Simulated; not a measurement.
# PbS2: how the settings move a single-point run

How sensitive is a single-point run of PbS2 to its settings? A reference run comes first, then six runs with altered input. The cell is built on a prototype (CdCl2 type) and needn't be the phase found in nature.

Computed with an electronic-structure code (reference: DFT, PBEsol, plane waves, PAW, unless a step's input says otherwise).

1 further run of the same task is left out (it didn't finish).

### 1 The system as given

Symmetry: R-3m, No. 166, trigonal system. Conventional cell: a = 3.820 Å, b = 3.820 Å, c = 17.692 Å, α = 90.00°, β = 90.00°, γ = 120.00°. Pb (site symmetry -3m) is surrounded by 6 S at 2.68 Å. S (site symmetry 3m) is surrounded by 3 Pb at 2.68 Å.

Coordinates:

```cif
data_structure
_symmetry_space_group_name_H-M 'R-3m:H'
_symmetry_Int_Tables_number 166
_cell_length_a 3.8198
_cell_length_b 3.8198
_cell_length_c 17.6922
_cell_angle_alpha 90.000
_cell_angle_beta 90.000
_cell_angle_gamma 120.000
_cell_volume 223.55
loop_
_atom_site_label
_atom_site_type_symbol
_atom_site_symmetry_multiplicity
_atom_site_Wyckoff_symbol
_atom_site_fract_x
_atom_site_fract_y
_atom_site_fract_z
_atom_site_occupancy
Pb1 Pb 3 a 0.00000 0.00000 0.00000 1
S1 S 6 c 0.33333 0.66667 0.91391 1
```

### 2 Baseline

The input, input.yaml:

```yaml
crystal:
  lattice:
    - [1.9098773987, 1.1026682303, 5.8973836042]
    - [-1.9098773987, 1.1026682303, 5.8973836042]
    - [0.0, -2.2053364605, 5.8973836042]
  atoms:
    - { symbol: Pb, position: [0.0, 0.0, 0.0] }
    - { symbol: S, position: [0.2472450479, 0.2472450479, 0.2472450479] }
    - { symbol: S, position: [0.7527549521, 0.7527549521, 0.7527549521] }
kpoints:
  mp_grid: { grid: [6, 6, 6] }
hamiltonian:
  xc: pbesol
scf:
  occupations: { method: fermi_dirac, width: 0.02 }
  n_extra_bands: 4
output:
  forces: true
  stress: true
  eigenvalues: true
```

Command:

```
$ dft run input.yaml --threads 4 --pin off --max-ram 3686MiB --backend cpu --events-out ev --progress --plain --runs-dir out
```

Log (excerpt; [...] marks lines left out):

```text
Warning: RAYON_NUM_THREADS=4 ignored (pool sized by the plan → 4); use --threads N
[...]
scf.n_extra_bands = 4 over 13 filled bands (N_el = 26.0): the run solves 17 bands
[...]
Pseudopotentials: kind: paw
Pseudopotential: Pb, paw, valence charge 14, recommended cutoff 420 eV (normal), Pb.paw
Pseudopotential: S, paw, valence charge 6, recommended cutoff 420 eV (normal), S.paw
Functional definition: PBEsol
[...]
Crystal: 3 atoms, lattice volume = 74.518 Å³
Basis set: ecut = 420 eV, 1459 PW (Γ), FFT grids on a1−a3, a2−a3, a3, exchange–correlation on 54×54×90 points (8 copies of the dense FFT grid, shifted against one another)
Bands: 17, of which v1, the nominal top of the filled ones, is band 13 counted from 1 (12 counted from 0)
Symmetry: 12 space group operations
Space group: R-3m (ITA 166), of the structure as read, at distance tolerance 4.2e-5 Å
k-points: 32 of 216
[...]
SCF iter   1: F=—  HF=-13524.681478 eV  |F-HF|=—  |Δ(HF+E_count)|=         —  Δρ=4.27e-3  dr2=2.22e-2  ethr=1.77e-3  ⟨swp⟩=7.4  Hψ=3303  notcnv=0
[...]
SCF iter   6: F=-13524.673033 eV  HF=-13524.673033 eV  |F-HF|=9.41e-9  |Δ(HF+E_count)|=   1.85e-8  Δρ=5.83e-6  dr2=2.65e-8  ethr=3.85e-10  ⟨swp⟩=7.0  Hψ=2771  notcnv=0
[...]
SCF converged after 6 iterations
Free energy (F): -13524.673033 eV
[...]
E sigma→0 (E₀):  -13524.672654 eV
Entropy (-TS):   -0.000758 eV (-0.253 meV/atom)
Fermi energy:    6.191113 eV
[...]
--- Forces (eV/Å), atoms counted from 1 ---
  atom   1  Pb     0.00000000     0.00000000    -0.00000000
  atom   2  S     -0.00000000    -0.00000000    -0.03622051
  atom   3  S     -0.00000000     0.00000000     0.03622051
[...]
--- Stress (GPa, compression-positive) ---
       -0.122778       0.000000      -0.000000
        0.000000      -0.122778       0.000000
        0.000000       0.000000      -0.121745
  P = ⅓ Tr σ = -0.1224 GPa (-1.224 kbar)
--- Band table (eV; the first three rows and the last of 32) ---
  k-point 0: bands = ["-10.2274", "-10.2274", "-10.1687", "-10.1037", "-10.1037", "-7.5028", "-5.4335", "-0.2240", "5.3158", "5.3158", "5.6826", "5.6826", "5.9976", "6.4145", "9.2443", "11.0479", "11.0479"]
[...]
```

It took 1.7 s on 4 threads of Arm Neoverse N1, shared host; peak memory 0.37 GiB.

### 3 Changed: mixing.ndim 2

input.yaml: that of step 2 with these lines changed.

```diff
@@ -16,2 +16,4 @@
   n_extra_bands: 4
+  mixing: { ndim: 2 }
+  max_iter: 58
 output:
```

Command:

```
$ dft run input.yaml --threads 4 --pin off --max-ram 3686MiB --backend cpu --events-out ev --progress --plain --runs-dir out
```

Log (excerpt; [...] marks lines left out):

```text
Warning: RAYON_NUM_THREADS=4 ignored (pool sized by the plan → 4); use --threads N
[...]
scf.n_extra_bands = 4 over 13 filled bands (N_el = 26.0): the run solves 17 bands
[...]
Pseudopotentials: kind: paw
Pseudopotential: Pb, paw, valence charge 14, recommended cutoff 420 eV (normal), Pb.paw
Pseudopotential: S, paw, valence charge 6, recommended cutoff 420 eV (normal), S.paw
Functional definition: PBEsol
[...]
Crystal: 3 atoms, lattice volume = 74.518 Å³
Basis set: ecut = 420 eV, 1459 PW (Γ), FFT grids on a1−a3, a2−a3, a3, exchange–correlation on 54×54×90 points (8 copies of the dense FFT grid, shifted against one another)
Bands: 17, of which v1, the nominal top of the filled ones, is band 13 counted from 1 (12 counted from 0)
Symmetry: 12 space group operations
Space group: R-3m (ITA 166), of the structure as read, at distance tolerance 4.2e-5 Å
k-points: 32 of 216
[...]
SCF iter   7: F=-13524.673033 eV  HF=-13524.673033 eV  |F-HF|=6.51e-10  |Δ(HF+E_count)|=   2.33e-8  Δρ=4.26e-6  dr2=1.19e-8  ethr=3.85e-10  ⟨swp⟩=6.0  Hψ=2446  notcnv=0
[...]
SCF converged after 7 iterations
Free energy (F): -13524.673033 eV
[...]
E sigma→0 (E₀):  -13524.672655 eV
Entropy (-TS):   -0.000758 eV (-0.253 meV/atom)
Fermi energy:    6.191082 eV
[...]
--- Forces (eV/Å), atoms counted from 1 ---
  atom   1  Pb     0.00000000    -0.00000000     0.00000000
  atom   2  S      0.00000000    -0.00000000    -0.03617496
  atom   3  S     -0.00000000     0.00000000     0.03617496
[...]
--- Stress (GPa, compression-positive) ---
       -0.122910       0.000000      -0.000000
        0.000000      -0.122910       0.000000
        0.000000       0.000000      -0.121830
  P = ⅓ Tr σ = -0.1226 GPa (-1.226 kbar)
--- Band table (eV; the first three rows and the last of 32) ---
  k-point 0: bands = ["-10.2271", "-10.2271", "-10.1684", "-10.1034", "-10.1034", "-7.5029", "-5.4335", "-0.2239", "5.3158", "5.3158", "5.6826", "5.6826", "5.9975", "6.4144", "9.2443", "11.0479", "11.0479"]
[...]
```

It took 1.8 s on 4 threads of Arm Neoverse N1, shared host; peak memory 0.37 GiB.

With the changed mixing the energy agrees within 0.5 meV/atom. Cost: 7 SCF cycles against 6.

### 4 Changed: xc_grid 1

input.yaml: that of step 2 with these lines changed.

```diff
@@ -20 +20,3 @@
   eigenvalues: true
+basis:
+  xc_grid: 1
```

Command:

```
$ dft run input.yaml --threads 4 --pin off --max-ram 3686MiB --backend cpu --events-out ev --progress --plain --runs-dir out
```

Log (excerpt; [...] marks lines left out):

```text
Warning: RAYON_NUM_THREADS=4 ignored (pool sized by the plan → 4); use --threads N
[...]
scf.n_extra_bands = 4 over 13 filled bands (N_el = 26.0): the run solves 17 bands
[...]
Pseudopotentials: kind: paw
Pseudopotential: Pb, paw, valence charge 14, recommended cutoff 420 eV (normal), Pb.paw
Pseudopotential: S, paw, valence charge 6, recommended cutoff 420 eV (normal), S.paw
Functional definition: PBEsol
[...]
Crystal: 3 atoms, lattice volume = 74.518 Å³
Basis set: ecut = 420 eV, 1459 PW (Γ), FFT grids on a1−a3, a2−a3, a3
Bands: 17, of which v1, the nominal top of the filled ones, is band 13 counted from 1 (12 counted from 0)
Symmetry: 12 space group operations
Space group: R-3m (ITA 166), of the structure as read, at distance tolerance 4.2e-5 Å
k-points: 32 of 216
[...]
SCF iter   1: F=—  HF=-13524.681521 eV  |F-HF|=—  |Δ(HF+E_count)|=         —  Δρ=4.27e-3  dr2=2.22e-2  ethr=1.77e-3  ⟨swp⟩=7.4  Hψ=3303  notcnv=0
[...]
SCF iter   6: F=-13524.673065 eV  HF=-13524.673065 eV  |F-HF|=9.39e-9  |Δ(HF+E_count)|=   1.75e-8  Δρ=5.82e-6  dr2=2.64e-8  ethr=3.85e-10  ⟨swp⟩=7.0  Hψ=2771  notcnv=0
[...]
SCF converged after 6 iterations
Free energy (F): -13524.673065 eV
[...]
E sigma→0 (E₀):  -13524.672686 eV
Entropy (-TS):   -0.000758 eV (-0.253 meV/atom)
Fermi energy:    6.191116 eV
[...]
--- Forces (eV/Å), atoms counted from 1 ---
  atom   1  Pb     0.00000000     0.00000000    -0.00000000
  atom   2  S      0.00000000    -0.00000000    -0.03618895
  atom   3  S      0.00000000     0.00000000     0.03618895
[...]
--- Stress (GPa, compression-positive) ---
       -0.122503       0.000000       0.000000
        0.000000      -0.122503       0.000000
        0.000000       0.000000      -0.121942
  P = ⅓ Tr σ = -0.1223 GPa (-1.223 kbar)
--- Band table (eV; the first three rows and the last of 32) ---
  k-point 0: bands = ["-10.2274", "-10.2274", "-10.1687", "-10.1037", "-10.1037", "-7.5028", "-5.4335", "-0.2240", "5.3158", "5.3158", "5.6826", "5.6826", "5.9976", "6.4145", "9.2443", "11.0479", "11.0479"]
[...]
```

It took 1.6 s on 4 threads of Arm Neoverse N1, shared host; peak memory 0.37 GiB.

Changing the numerical grids leaves the energy as it was (0.0 meV/atom).

### 5 Changing settings: ecutrho_ratio 12

input.yaml: that of step 2 with these lines changed.

```diff
@@ -16,2 +16,3 @@
   n_extra_bands: 4
+  max_iter: 62
 output:
@@ -20 +21,3 @@
   eigenvalues: true
+basis:
+  ecutrho_ratio: 12
```

Command:

```
$ dft run input.yaml --threads 4 --pin off --max-ram 3686MiB --backend cpu --events-out ev --progress --plain --runs-dir out
```

Log (excerpt; [...] marks lines left out):

```text
Warning: RAYON_NUM_THREADS=4 ignored (pool sized by the plan → 4); use --threads N
[...]
scf.n_extra_bands = 4 over 13 filled bands (N_el = 26.0): the run solves 17 bands
[...]
Pseudopotentials: kind: paw
Pseudopotential: Pb, paw, valence charge 14, recommended cutoff 420 eV (normal), Pb.paw
Pseudopotential: S, paw, valence charge 6, recommended cutoff 420 eV (normal), S.paw
Functional definition: PBEsol
[...]
Crystal: 3 atoms, lattice volume = 74.518 Å³
Basis set: ecut = 420 eV, 1459 PW (Γ), FFT grids on a1−a3, a2−a3, a3, exchange–correlation on 90×90×150 points (8 copies of the dense FFT grid, shifted against one another)
Bands: 17, of which v1, the nominal top of the filled ones, is band 13 counted from 1 (12 counted from 0)
Symmetry: 12 space group operations
Space group: R-3m (ITA 166), of the structure as read, at distance tolerance 4.2e-5 Å
k-points: 32 of 216
[...]
SCF iter   6: F=-13524.673036 eV  HF=-13524.673036 eV  |F-HF|=5.55e-9  |Δ(HF+E_count)|=   4.17e-8  Δρ=5.76e-6  dr2=2.49e-8  ethr=3.85e-10  ⟨swp⟩=7.0  Hψ=2776  notcnv=0
[...]
SCF converged after 6 iterations
Free energy (F): -13524.673036 eV
[...]
E sigma→0 (E₀):  -13524.672657 eV
Entropy (-TS):   -0.000758 eV (-0.253 meV/atom)
Fermi energy:    6.191113 eV
[...]
--- Forces (eV/Å), atoms counted from 1 ---
  atom   1  Pb    -0.00000000     0.00000000    -0.00000000
  atom   2  S      0.00000000    -0.00000000    -0.03621939
  atom   3  S      0.00000000     0.00000000     0.03621939
[...]
--- Stress (GPa, compression-positive) ---
       -0.122777       0.000000      -0.000000
        0.000000      -0.122777       0.000000
       -0.000000       0.000000      -0.121749
  P = ⅓ Tr σ = -0.1224 GPa (-1.224 kbar)
--- Band table (eV; the first three rows and the last of 32) ---
  k-point 0: bands = ["-10.2274", "-10.2274", "-10.1686", "-10.1037", "-10.1037", "-7.5028", "-5.4335", "-0.2240", "5.3158", "5.3158", "5.6826", "5.6826", "5.9976", "6.4145", "9.2443", "11.0479", "11.0479"]
[...]
```

It took 2.1 s on 4 threads of Arm Neoverse N1, shared host; peak memory 0.49 GiB.

Changing the numerical grids leaves the energy as it was (0.0 meV/atom).

### 6 Changed: mixing.beta 0.05

input.yaml: that of step 2 with these lines changed.

```diff
@@ -16,2 +16,4 @@
   n_extra_bands: 4
+  mixing: { beta: 0.05 }
+  max_iter: 87
 output:
```

Command:

```
$ dft run input.yaml --threads 4 --pin off --max-ram 3686MiB --backend cpu --events-out ev --progress --plain --runs-dir out
```

Log (excerpt; [...] marks lines left out):

```text
Warning: RAYON_NUM_THREADS=4 ignored (pool sized by the plan → 4); use --threads N
[...]
scf.n_extra_bands = 4 over 13 filled bands (N_el = 26.0): the run solves 17 bands
[...]
Pseudopotentials: kind: paw
Pseudopotential: Pb, paw, valence charge 14, recommended cutoff 420 eV (normal), Pb.paw
Pseudopotential: S, paw, valence charge 6, recommended cutoff 420 eV (normal), S.paw
Functional definition: PBEsol
[...]
Crystal: 3 atoms, lattice volume = 74.518 Å³
Basis set: ecut = 420 eV, 1459 PW (Γ), FFT grids on a1−a3, a2−a3, a3, exchange–correlation on 54×54×90 points (8 copies of the dense FFT grid, shifted against one another)
Bands: 17, of which v1, the nominal top of the filled ones, is band 13 counted from 1 (12 counted from 0)
Symmetry: 12 space group operations
Space group: R-3m (ITA 166), of the structure as read, at distance tolerance 4.2e-5 Å
k-points: 32 of 216
[...]
SCF iter   7: F=-13524.673033 eV  HF=-13524.673033 eV  |F-HF|=3.29e-8  |Δ(HF+E_count)|=   3.89e-7  Δρ=8.53e-6  dr2=2.93e-8  ethr=3.85e-10  ⟨swp⟩=4.9  Hψ=2953  notcnv=0
[...]
SCF converged after 7 iterations
Free energy (F): -13524.673033 eV
[...]
E sigma→0 (E₀):  -13524.672654 eV
Entropy (-TS):   -0.000758 eV (-0.253 meV/atom)
Fermi energy:    6.191092 eV
[...]
--- Forces (eV/Å), atoms counted from 1 ---
  atom   1  Pb     0.00000000     0.00000000     0.00000000
  atom   2  S      0.00000000    -0.00000000    -0.03619266
  atom   3  S      0.00000000     0.00000000     0.03619266
[...]
--- Stress (GPa, compression-positive) ---
       -0.122884       0.000000       0.000000
        0.000000      -0.122884       0.000000
       -0.000000       0.000000      -0.121824
  P = ⅓ Tr σ = -0.1225 GPa (-1.225 kbar)
--- Band table (eV; the first three rows and the last of 32) ---
  k-point 0: bands = ["-10.2272", "-10.2272", "-10.1685", "-10.1035", "-10.1035", "-7.5028", "-5.4335", "-0.2240", "5.3158", "5.3158", "5.6826", "5.6826", "5.9975", "6.4145", "9.2443", "11.0479", "11.0479"]
[...]
```

Run time: 1.7 s. Hardware: 4 threads of Arm Neoverse N1, shared host; peak memory 0.37 GiB.

With the changed mixing the energy agrees within 0.5 meV/atom. Cost: 7 SCF cycles against 6.

### 7 Variant: occupations.method methfessel_paxton, occupations.width 0.2

input.yaml: that of step 2 with these lines changed.

```diff
@@ -14,3 +14,3 @@
 scf:
-  occupations: { method: fermi_dirac, width: 0.02 }
+  occupations: { method: methfessel_paxton, width: 0.2 }
   n_extra_bands: 4
```

Command:

```
$ dft run input.yaml --threads 4 --pin off --max-ram 3686MiB --backend cpu --events-out ev --progress --plain --runs-dir out
```

Log (excerpt; [...] marks lines left out):

```text
Warning: RAYON_NUM_THREADS=4 ignored (pool sized by the plan → 4); use --threads N
[...]
scf.n_extra_bands = 4 over 13 filled bands (N_el = 26.0): the run solves 17 bands
[...]
Pseudopotentials: kind: paw
Pseudopotential: Pb, paw, valence charge 14, recommended cutoff 420 eV (normal), Pb.paw
Pseudopotential: S, paw, valence charge 6, recommended cutoff 420 eV (normal), S.paw
Functional definition: PBEsol
[...]
Crystal: 3 atoms, lattice volume = 74.518 Å³
Basis set: ecut = 420 eV, 1459 PW (Γ), FFT grids on a1−a3, a2−a3, a3, exchange–correlation on 54×54×90 points (8 copies of the dense FFT grid, shifted against one another)
Bands: 17, of which v1, the nominal top of the filled ones, is band 13 counted from 1 (12 counted from 0)
Symmetry: 12 space group operations
Space group: R-3m (ITA 166), of the structure as read, at distance tolerance 4.2e-5 Å
k-points: 32 of 216
[...]
E sigma→0 (E₀):  -13524.672639 eV
Entropy (-TS):   0.007607 eV (2.536 meV/atom)
Fermi energy:    6.170728 eV
Step filling:    the computed levels leave a gap of 0.0630 eV = 0.3 smearing widths at the electron count; against every level under it full and every level over it empty, smearing changes F+E_penalty+E_count by +2.021 meV and its σ→0 estimate by +0.119 meV
[...]
--- Forces (eV/Å), atoms counted from 1 ---
  atom   1  Pb    -0.00000000     0.00000000     0.00000000
  atom   2  S     -0.00000000    -0.00000000    -0.03877398
  atom   3  S     -0.00000000     0.00000000     0.03877398
[...]
--- Stress (GPa, compression-positive) ---
       -0.094217      -0.000000      -0.000000
        0.000000      -0.094217      -0.000000
        0.000000      -0.000000      -0.224444
  P = ⅓ Tr σ = -0.1376 GPa (-1.376 kbar)
--- Band table (eV; the first three rows and the last of 32) ---
  k-point 0: bands = ["-10.2270", "-10.2270", "-10.1679", "-10.1029", "-10.1029", "-7.5032", "-5.4338", "-0.2253", "5.3166", "5.3166", "5.6833", "5.6833", "5.9941", "6.4128", "9.2444", "11.0483", "11.0483"]
[...]
```

Wall time 1.6 s (4 threads of Arm Neoverse N1, shared host); peak memory 0.37 GiB.

Changing the smearing hardly moves the energy: 0.0 meV/atom.

### 8 Changed: occupations.method cold, occupations.width 0.001

input.yaml: that of step 2 with these lines changed.

```diff
@@ -14,3 +14,3 @@
 scf:
-  occupations: { method: fermi_dirac, width: 0.02 }
+  occupations: { method: cold, width: 0.001 }
   n_extra_bands: 4
```

Command:

```
$ dft run input.yaml --threads 4 --pin off --max-ram 3686MiB --backend cpu --events-out ev --progress --plain --runs-dir out
```

Log (excerpt; [...] marks lines left out):

```text
Warning: RAYON_NUM_THREADS=4 ignored (pool sized by the plan → 4); use --threads N
[...]
scf.n_extra_bands = 4 over 13 filled bands (N_el = 26.0): the run solves 17 bands
[...]
Pseudopotentials: kind: paw
Pseudopotential: Pb, paw, valence charge 14, recommended cutoff 420 eV (normal), Pb.paw
Pseudopotential: S, paw, valence charge 6, recommended cutoff 420 eV (normal), S.paw
Functional definition: PBEsol
[...]
Crystal: 3 atoms, lattice volume = 74.518 Å³
Basis set: ecut = 420 eV, 1459 PW (Γ), FFT grids on a1−a3, a2−a3, a3, exchange–correlation on 54×54×90 points (8 copies of the dense FFT grid, shifted against one another)
Bands: 17, of which v1, the nominal top of the filled ones, is band 13 counted from 1 (12 counted from 0)
Symmetry: 12 space group operations
Space group: R-3m (ITA 166), of the structure as read, at distance tolerance 4.2e-5 Å
k-points: 32 of 216
[...]
Free energy (F): -13524.672717 eV
[...]
E sigma→0 (E₀):  -13524.672717 eV
Fermi energy:    6.184235 eV
Step filling:    the computed levels leave a gap of 0.0598 eV = 59.8 smearing widths at the electron count; against every level under it full and every level over it empty, smearing changes F+E_penalty+E_count by +0.00e0 meV and its σ→0 estimate by +0.00e0 meV
[...]
--- Forces (eV/Å), atoms counted from 1 ---
  atom   1  Pb     0.00000000     0.00000000    -0.00000000
  atom   2  S      0.00000000    -0.00000000    -0.02701043
  atom   3  S     -0.00000000     0.00000000     0.02701043
[...]
--- Stress (GPa, compression-positive) ---
       -0.117952       0.000000      -0.000000
        0.000000      -0.117952      -0.000000
        0.000000      -0.000000      -0.157486
  P = ⅓ Tr σ = -0.1311 GPa (-1.311 kbar)
--- Band table (eV; the first three rows and the last of 32) ---
  k-point 0: bands = ["-10.2281", "-10.2281", "-10.1697", "-10.1047", "-10.1047", "-7.5019", "-5.4323", "-0.2235", "5.3164", "5.3164", "5.6832", "5.6832", "5.9994", "6.4159", "9.2448", "11.0480", "11.0480"]
[...]
```

Run time: 1.8 s. Hardware: 4 threads of Arm Neoverse N1, shared host; peak memory 0.37 GiB.

Changing the smearing leaves the energy as it was (0.0 meV/atom). Cost: 7 SCF cycles against 6.

### 9 Comparison

```csv
run,ending,energy change,pressure (GPa),gap (eV),force (eV/Å),cycles,time
reference,converged,0,-0.1,0.06,0.04,6,1.7 s
1: mixing.ndim 2,converged,0.0 meV/atom,-0.1,0.06,0.04,7,1.8 s
2: xc_grid 1,converged,0.0 meV/atom,-0.1,0.06,0.04,6,1.6 s
3: ecutrho_ratio 12,converged,0.0 meV/atom,-0.1,0.06,0.04,6,2.1 s
4: mixing.beta 0.05,converged,0.0 meV/atom,-0.1,0.06,0.04,7,1.7 s
"5: occupations.method methfessel_paxton, occupations.width 0.2",converged,0.0 meV/atom (σ→0),-0.1,0.06,0.04,6,1.6 s
"6: occupations.method cold, occupations.width 0.001",converged,0.0 meV/atom (σ→0),-0.1,0.06,0.03,7,1.8 s
```

Residual by cycle in the longest SCF loop of each run; runs are numbered as in the table. The quantity is the density residual dr2, in eV.

```csv
cycle,reference,run 1,run 2,run 3,run 4,run 5,run 6
1,0.0222,0.0222,0.0222,0.0222,0.0222,0.0223,0.0219
2,0.00925,0.00925,0.00925,0.00921,0.0203,0.0103,0.00314
3,6.2e-4,6.2e-4,6.2e-4,6.2e-4,0.0141,7.2e-4,8.6e-4
4,1.6e-5,4.7e-5,1.6e-5,1.6e-5,0.00102,1.4e-5,1.1e-4
5,5.1e-7,1.2e-6,5.2e-7,5.1e-7,4.4e-5,5.1e-7,1.3e-5
6,2.6e-8,1.2e-7,2.6e-8,2.5e-8,2.2e-6,2.5e-8,2.3e-7
7,-,1.2e-8,-,-,2.9e-8,-,7.1e-9
```

**Reading.** Of the converged runs whose energies compare with the reference's, none moves it noticeably. The gap of the reference lacks spin-orbit coupling, though the cell holds Pb.
